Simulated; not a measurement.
# LaZn (210): surface energy and levels

The task, for LaZn: cut the (210) surface, relax it and get its surface energy and levels.

Program: an electronic-structure code. Level of theory: DFT PBEsol, scalar-relativistic, plane waves, PAW. These are calculated values, not measurements.

3 further runs of the same task are left out: 1 that didn't finish, 2 set aside as unsound or not needed.

## (1) The structure to begin with

It takes space group Pm-3m (No. 221, cubic). Conventional cell: a = 3.689 Å, b = 3.689 Å, c = 3.689 Å, α = 90.00°, β = 90.00°, γ = 90.00°. La (site symmetry m-3m) is surrounded by 8 Zn at 3.19 Å. Zn (site symmetry m-3m) is surrounded by 8 La at 3.19 Å.

Coordinates:

```cif
data_structure
_symmetry_space_group_name_H-M 'P 1'
_symmetry_Int_Tables_number 1
_cell_length_a 3.6892
_cell_length_b 3.6892
_cell_length_c 3.6892
_cell_angle_alpha 90.000
_cell_angle_beta 90.000
_cell_angle_gamma 90.000
_cell_volume 50.21
loop_
_atom_site_label
_atom_site_type_symbol
_atom_site_fract_x
_atom_site_fract_y
_atom_site_fract_z
_atom_site_occupancy
La1 La 0.00000 0.00000 0.00000 1
Zn1 Zn 0.50000 0.50000 0.50000 1
```

This cell was relaxed beforehand with the same method: volume 25.10 Å³/atom, gap on the mesh none (metal).

## (2) The bulk in the cell of the plane

Input file input.yaml:

```yaml
crystal:
  lattice:
    - [3.6891763127, 0.0, 0.0]
    - [0.0, 8.2492490163, 0.0]
    - [0.0, 3.2996996065, 1.6498498033]
  atoms:
    - { symbol: La, position: [0.0, 0.0, 0.0] }
    - { symbol: Zn, position: [0.5, 0.5, 0.5] }
basis:
  ecutwfc: 420
kpoints:
  mp_grid: { grid: [9, 5, 21] }
hamiltonian:
  xc: pbesol
scf:
  occupations: { method: gaussian, width: 0.1 }
output:
  forces: true
  stress: true
  eigenvalues: true
```

Run with:

```sh
dft run input.yaml --threads 4 --pin off --max-ram 10240MiB --backend cpu --events-out ev --progress --plain --runs-dir out
```

Output (excerpt; [...] marks lines left out):

```text
Warning: crystal.symmetry: narrowed to the stabiliser of the k-point mesh — unitary ops 48 → 4; excluded 44 operations that carry a point of the 9×5×21 mesh (shift [0, 0, 0]) off the mesh (the run samples exactly the mesh kpoints.mp_grid names, as under crystal.symmetry.detect: false, and [...]
Warning: RAYON_NUM_THREADS=4 ignored (pool sized by the plan → 4); use --threads N
[...]
Pseudopotentials: kind: paw
Pseudopotential: La, paw, valence charge 11, recommended cutoff 420 eV (normal), La.paw
Pseudopotential: Zn, paw, valence charge 12, recommended cutoff 420 eV (normal), Zn.paw
Functional definition: PBEsol
[...]
Crystal: 2 atoms, lattice volume = 50.210 Å³
Basis set: ecut = 420 eV, 1021 PW (Γ), FFT grids on a1, a2−2a3, a3, exchange–correlation on 50×50×50 points (8 copies of the dense FFT grid, shifted against one another)
[...]
SCF iter   7: F=-9442.738401 eV  HF=-9442.738401 eV  |F-HF|=1.92e-8  |Δ(HF+E_count)|=   4.44e-8  Δρ=1.02e-5  dr2=2.41e-8  ethr=4.35e-10  ⟨swp⟩=5.9  Hψ=19246  notcnv=0
[...]
SCF converged after 7 iterations
Free energy (F): -9442.738401 eV
[...]
E sigma→0 (E₀):  -9442.733326 eV
Entropy (-TS):   -0.010151 eV (-5.075 meV/atom)
Fermi energy:    11.261238 eV
[...]
--- Forces (eV/Å), atoms counted from 1 ---
  atom   1  La     0.00000000     0.00000000     0.00000000
  atom   2  Zn     0.00000000     0.00000000     0.00000000
[...]
--- Stress (GPa, compression-positive) ---
       -0.008436       0.000000       0.000000
        0.000000      -0.019503      -0.012361
        0.000000      -0.012361       0.100295
  P = ⅓ Tr σ = 0.0241 GPa (0.241 kbar)
--- Band table (eV; the first three rows and the last of 265) ---
  k-point 0: bands = ["-21.4139", "-4.7203", "-4.7193", "-4.7168", "4.1858", "4.1871", "4.3486", "4.3489", "4.3496", "5.0962", "10.8126", "10.8159", "13.0696", "13.0697", "13.0711", "13.2195"]
[...]
```

It took 3.5 s on 4 threads of Arm Neoverse V1, shared host; peak memory 0.5 GiB.

Bulk reference and slab share their plane, in-plane mesh and smearing. Its energy with the smearing taken to zero: -4721.3667 eV/atom.

## (3) The (210) slab

Miller indices refer to the conventional cell of the relaxed bulk, Pm-3m (No. 221): a = 3.689 Å, b = 3.689 Å, c = 3.689 Å, α = 90.00°, β = 90.00°, γ = 90.00°.

Cut from the relaxed bulk: a (210) slab, 9.1 Å thick as cut, with 15 Å of vacuum; its outer planes are La (top) and Zn (bottom).

The slab as cut. Layers, bottom to top:

| plane | atoms per cell | height over the lowest (Å) |
| --- | --- | --- |
| 1 | Zn | 0.00 |
| 2 | La | 0.82 |
| 3 | Zn | 1.65 |
| 4 | La | 2.47 |
| 5 | Zn | 3.30 |
| 6 | La | 4.12 |
| 7 | Zn | 4.95 |
| 8 | La | 5.77 |
| 9 | Zn | 6.60 |
| 10 | La | 7.42 |
| 11 | Zn | 8.25 |
| 12 | La | 9.07 |

[end of part 1 of 3]
